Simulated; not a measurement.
# HfO2 (2H monolayer type, one sheet): independent-particle optics, part 3 of 4

Aim: the dielectric function of HfO2 (2H monolayer type, one sheet) in the independent-particle picture, and how it depends on the functional and on the gap. Plan: HSE06 for the gap; optics with PBE on 12×12×1; optics with r2SCAN on 12×12×1; optics with LDA on 12×12×1; optics with PBE and scissors to the HSE06 gap on 12×12×1; optics with PBE with spin-orbit coupling on 6×6×1.

Plane waves, PAW; no local fields, no excitons; one sheet in a cell with vacuum, so ε is a mean over the cell's height; no spin-orbit coupling unless a run is so named. Earlier steps stand in the parts before.

## (6) Optics, PBE + 1.52 eV scissors

The scissors of 1.519 eV comes from the difference of HSE06 and PBE direct gaps in separate runs.

File input.yaml:

```yaml
crystal:
  lattice:
    - [3.0960359904, 0.0, 0.0]
    - [-1.5480179952, 2.6812458187, 0.0]
    - [0.0, 0.0, 29.6840926408]
  atoms:
    - { symbol: Hf, position: [0.3333333333, 0.6666666667, 0.3031926934] }
    - { symbol: O, position: [0.6666666667, 0.3333333333, 0.3420346237] }
    - { symbol: O, position: [0.6666666667, 0.3333333333, 0.2643507632] }
  periodic: [true, true, false]
kpoints:
  mp_grid: { grid: [12, 12, 1] }
hamiltonian:
  xc: pbe
scf:
  occupations: { method: fixed }
output:
  optics:
    e_range: [0, 14]
    de: 0.05
    sigma: 0.1
    bands: auto
    scissors: 1.519
```

The run is started by

```console
> dft run input.yaml --threads 4 --pin off --max-ram 5529MiB --backend cpu --events-out ev --progress --plain --runs-dir out
```

The program printed:

```text
Warning: RAYON_NUM_THREADS=4 ignored (pool sized by the plan → 4); use --threads N
Engine: dft, aarch64-unknown-linux-gnu
Pseudopotentials: kind: paw
Pseudopotential: Hf, paw, valence charge 26, recommended cutoff 420 eV (normal), Hf.paw
Pseudopotential: O, paw, valence charge 6, recommended cutoff 420 eV (normal), O.paw
Functional definition: PBE
  parameter kappa = 0.804
  parameter beta = 0.06672455060314922
  exchange = pbe_x(kappa = kappa, mu = beta*pi^2/3)
  correlation = pbe_c(beta = beta)
Crystal: 3 atoms, lattice volume = 246.415 Å³
Basis set: ecut = 420 eV, 4803 PW (Γ)
Bands: 23, of which v1, the nominal top of the filled ones, is band 19 counted from 1 (18 counted from 0)
Symmetry: 12 space group operations
Space group: P-6m2 (ITA 187), of the structure as read, at distance tolerance 6.3e-5 Å
k-points: 19 of 144 (time reversal used)
Non-local potential: Hf, projectors of the file, l = 0: 3, l = 1: 2, l = 2: 2, l = 3: 3
Non-local potential: O, projectors of the file, l = 0: 2, l = 1: 2, l = 2: 1
PAW form: soft (Blöchl's): semilocal exchange-correlation on the pseudo side does not see the compensation charge
PAW one-centre angular grid: Hf, 590 points (default); XC on 64 Gauss nodes
PAW one-centre angular grid: O, 110 points (default); XC on 64 Gauss nodes
Initial density: superposition of atomic densities (neutral atoms: chi_scale 0, normalization atom), corrected by the library's trained network
Initial wavefunctions: pseudopotential atomic-orbital guess
Functional: x = pbe(κ = 0.804, μ = 0.2195149727645171), c = pbe(β = 0.06672455060314922)
SCF iter   1: F=—  HF=-16859.347972 eV  |F-HF|=—  |Δ(HF+E_count)|=         —  Δρ=3.82e-3  dr2=1.82e-2  ethr=1.77e-3  ⟨swp⟩=7.1  Hψ=2613  notcnv=0  defer=37
preconditioner: auto → Resta (q_TF=auto, 1.998 Å⁻¹)  ε∞=1.7  [insulator: Δε(μ)=2.129 eV  Ē_g=17.584 eV  n_scr=18 (ndim 8)  ℏωp=14.2 eV  f_vac=0.829  ε∞_Penn≈1.7  vacuum switching on, ρ_ref=2.2e-2 e/Å³]
SCF iter   2: F=—  HF=-16859.346845 eV  |F-HF|=—  |Δ(HF+E_count)|=   1.13e-3  Δρ=2.12e-3  dr2=5.93e-3  ethr=4.80e-5  ⟨swp⟩=4.1  Hψ=1291  notcnv=0  defer=38
SCF iter   3: F=—  HF=-16859.347009 eV  |F-HF|=—  |Δ(HF+E_count)|=   1.64e-4  Δρ=1.13e-3  dr2=2.79e-3  ethr=1.56e-5  ⟨swp⟩=3.8  Hψ=996  notcnv=0  defer=38
SCF iter   4: F=—  HF=-16859.346754 eV  |F-HF|=—  |Δ(HF+E_count)|=   2.55e-4  Δρ=1.60e-4  dr2=3.43e-5  ethr=7.33e-6  ⟨swp⟩=3.4  Hψ=949  notcnv=0  defer=38
SCF iter   5: F=—  HF=-16859.346773 eV  |F-HF|=—  |Δ(HF+E_count)|=   1.94e-5  Δρ=5.24e-5  dr2=3.02e-6  ethr=9.03e-8  ⟨swp⟩=4.1  Hψ=1206  notcnv=0  defer=38
SCF iter   6: F=—  HF=-16859.346748 eV  |F-HF|=—  |Δ(HF+E_count)|=   2.46e-5  Δρ=1.71e-5  dr2=5.46e-7  ethr=7.96e-9  ⟨swp⟩=3.0  Hψ=1002  notcnv=0  defer=38
SCF iter   7: F=—  HF=-16859.346749 eV  |F-HF|=—  |Δ(HF+E_count)|=   2.95e-7  Δρ=4.56e-6  dr2=5.36e-8  ethr=1.44e-9  ⟨swp⟩=3.8  Hψ=1025  notcnv=0  defer=38
SCF iter   8: F=—  HF=-16859.346749 eV  |F-HF|=—  |Δ(HF+E_count)|=   3.28e-9  Δρ=1.13e-6  dr2=2.08e-9  ethr=1.41e-10  ⟨swp⟩=3.6  Hψ=958  notcnv=0  defer=38
SCF iter   9: F=—  HF=-16859.346749 eV  |F-HF|=—  |Δ(HF+E_count)|=   1.93e-9  Δρ=1.35e-7  dr2=4.02e-11  ethr=5.47e-12  ⟨swp⟩=3.8  Hψ=1198  notcnv=0  defer=38
SCF iter  10: F=-16859.346749 eV  HF=-16859.346749 eV  |F-HF|=3.64e-11  |Δ(HF+E_count)|=    0.00e0  Δρ=3.26e-8  dr2=1.09e-12  ethr=1.00e-12  ⟨swp⟩=12.8  Hψ=2266  notcnv=0
SCF 1 converged in 10 iterations: F = -16859.346749 eV  dr2 = 1.09e-12
NSCF: frozen V_eff on 19 k-points
Optics k sum: 0 of 19 k-points
[...]
NSCF: frozen V_eff on 1 k-points
NSCF: frozen V_eff on 1 k-points
NSCF: frozen V_eff on 1 k-points
output.optics: what the bands over the 148 summed would add to eps1, eps2 and the energy-loss function is held between a lower and an upper bound (4 Lanczos steps). eps1, eps2 and their loss function (loss_summed_bands) are given on every row as the summed bands alone make them. Along an axis, on a row where the two bounds hold the loss function to about 1 % of the greater of itself and 0.5 % of |1/eps|, its cell (loss_completed) is given, with the completed eps1 and eps2 that it is formed of (a cell that is left empty reads nan in the table and null in the record). The two bounds hold it so along every axis on all 281 rows up to 14.000 eV. The run works to bound the rows up to 33.043 eV and no higher ones: a peak of the loss function over that energy may be left empty with no warning. To have the run work for it, set output.optics.bands.spectra_wanted_up_to to a higher energy. perfect_screening_sum, loss_f_sum_n_eff and, beside carriers, perfect_screening_limit are those of loss_summed_bands: over the bounded function the two sums would run over rows that are not all bounded, and lack what the bands left out lay past the top of the energy grid. Bounded is said of the bands left out alone, which are those that the basis at basis.ecutwfc holds: it says nothing of that cutoff, of the k-point mesh, of what the sum inside its cells errs by (eps2_relative_error), of the factors of all_electron_strengths, nor of how far the SCF is converged. The bands left out are taken at the k-points, and what their mean over the points' cells stands off that by is in neither bound: the run's estimate of it, which the test of a row counts in, is 0.02 % of |eps| at the most among the values given; where the mean stood off by over 0.5 % the points' spread read 0.1 to 3 times that
SCF converged after 10 iterations
Free energy (F): -16859.346749 eV
Harris-Foulkes:  -16859.346749 eV  (|F-HF|=3.64e-11)
Internal energy: -16859.346749 eV  (E = F + TS)
E sigma→0 (E₀):  -16859.346749 eV
Fermi energy:    -8.128056 eV
--- Per-component energies (eV) ---
  E_band       = -857.223801
  E_kinetic    = 772.487064
  E_local      = -108187.029534  (includes V_loc(G=0)·N_el)
  E_nonlocal   = -1146.881527
  E_hartree    = 53403.336538
  E_xc         = -447.660706
  E_vxc        = -454.507159  (∫ρ·V_xc dr)
  E_paw        = -7243.641435  (= ΣΔE_a)
  E_vpaw       = 1352.029350  (= ΣTr[D̂ρ^β])
  E_aug_tail   = 0.004856  (compensation charges beyond the density's cutoff)
  E_ewald      = 45990.037996
  E_smearing   = -0.000000  (= −TS)
  E_closure    = 0.000000  (closes the sum)
  Σ components = -16859.346749   (vs F -16859.346749, Δ=0.00e0)
--- Band table (eV; the first three rows and the last of 19) ---
  k-point 0: bands = ["-69.1157", "-37.9302", "-37.5180", "-37.5180", "-26.0358", "-23.9334", "-19.0178", "-18.9794", "-18.9794", "-18.9284", "-18.9053", "-18.9053", "-18.8958", "-12.6263", "-11.3188", "-11.3188", "-9.9023", "-9.9023", "-8.3453", "-4.4525", "-2.6908", "-1.8807", "-1.8807"]
  k-point 1: bands = ["-69.1115", "-37.9131", "-37.5955", "-37.5323", "-25.9401", "-23.9743", "-19.0134", "-18.9771", "-18.9756", "-18.9353", "-18.9090", "-18.9058", "-18.8930", "-12.5101", "-11.5112", "-11.2117", "-10.0077", "-9.9948", "-8.2841", "-4.3304", "-2.8414", "-1.8430", "-1.5758"]
  k-point 2: bands = ["-69.1000", "-37.8659", "-37.8008", "-37.5712", "-25.6881", "-24.0857", "-19.0025", "-18.9700", "-18.9650", "-18.9531", "-18.9177", "-18.9073", "-18.8863", "-12.2816", "-11.8311", "-10.9195", "-10.2559", "-10.2337", "-8.1890", "-4.6719", "-2.1958", "-1.8661", "-1.7130"]
  k-point 18: bands = ["-69.0447", "-38.3689", "-38.1004", "-37.6323", "-24.5967", "-24.5850", "-19.0358", "-18.9675", "-18.9365", "-18.9332", "-18.9257", "-18.9185", "-18.8453", "-12.5466", "-11.5125", "-10.9698", "-10.7517", "-9.5993", "-8.3663", "-6.0003", "-3.0869", "-0.3749", "0.7712"]
```

Run time: 62 s. Hardware: 4 threads of Arm Neoverse V2, shared host; peak memory 1.3 GiB.

From the head of optics.tsv:

```
# eps_inf(xx yy zz) = 1.602175 1.602175 1.481332
# eps_inf_bands = all
# eps_inf_summed_bands(xx yy zz) = 1.593491 1.593491 1.472742
# eps_inf_completed(xx yy zz) = 1.602175 1.602175 1.481332
# eps2_relative_error = 0.0015
# eps_inf_relative_error = 0.0045
# f_sum_n_eff(xx yy zz) = 20.490083 20.490083 20.538108 of n_electrons = 38.000000
# n_bands = 148
# n_bands_set_by = photon_energy
# valid_up_to_ev = 42.534142
# least_direct_gap_ev = 2.166627e0 at k(fractional) = 0.250000 0.250000 0.000000, k_point = 16, channel = 0, bands = 18 19 (counted from 0)
```

The dielectric function from optics.tsv (yy equals xx), one row in 11 (narrow peaks fall between the rows):

```tsv
E (eV)	ε₂ xx	ε₂ zz	ε₁ xx	ε₁ zz
5.30	0.00	0.33	2.20	1.64
5.85	0.40	0.15	1.47	1.40
6.40	0.08	0.20	2.55	1.47
6.95	1.01	0.36	1.27	1.54
7.50	0.55	0.16	1.54	1.37
8.05	0.65	0.19	1.46	1.48
8.60	0.82	0.26	1.15	1.54
9.15	0.23	0.22	1.68	1.63
9.70	0.49	0.72	2.96	1.78
10.25	1.71	0.91	1.73	1.54
10.80	2.68	0.57	-0.71	1.18
11.35	0.77	0.92	0.20	1.52
11.90	0.69	1.03	0.35	1.36
12.45	0.51	1.14	0.36	0.10
13.00	0.31	0.36	0.48	0.42
13.55	0.25	0.20	0.61	0.64
```

Tallest peaks of ε₂ (mean of the periodic axes): 1.7 at 6.65 eV, 2.3 at 9.95 eV, 3.7 at 10.65 eV.

(Part 3 of 4 ends here.)
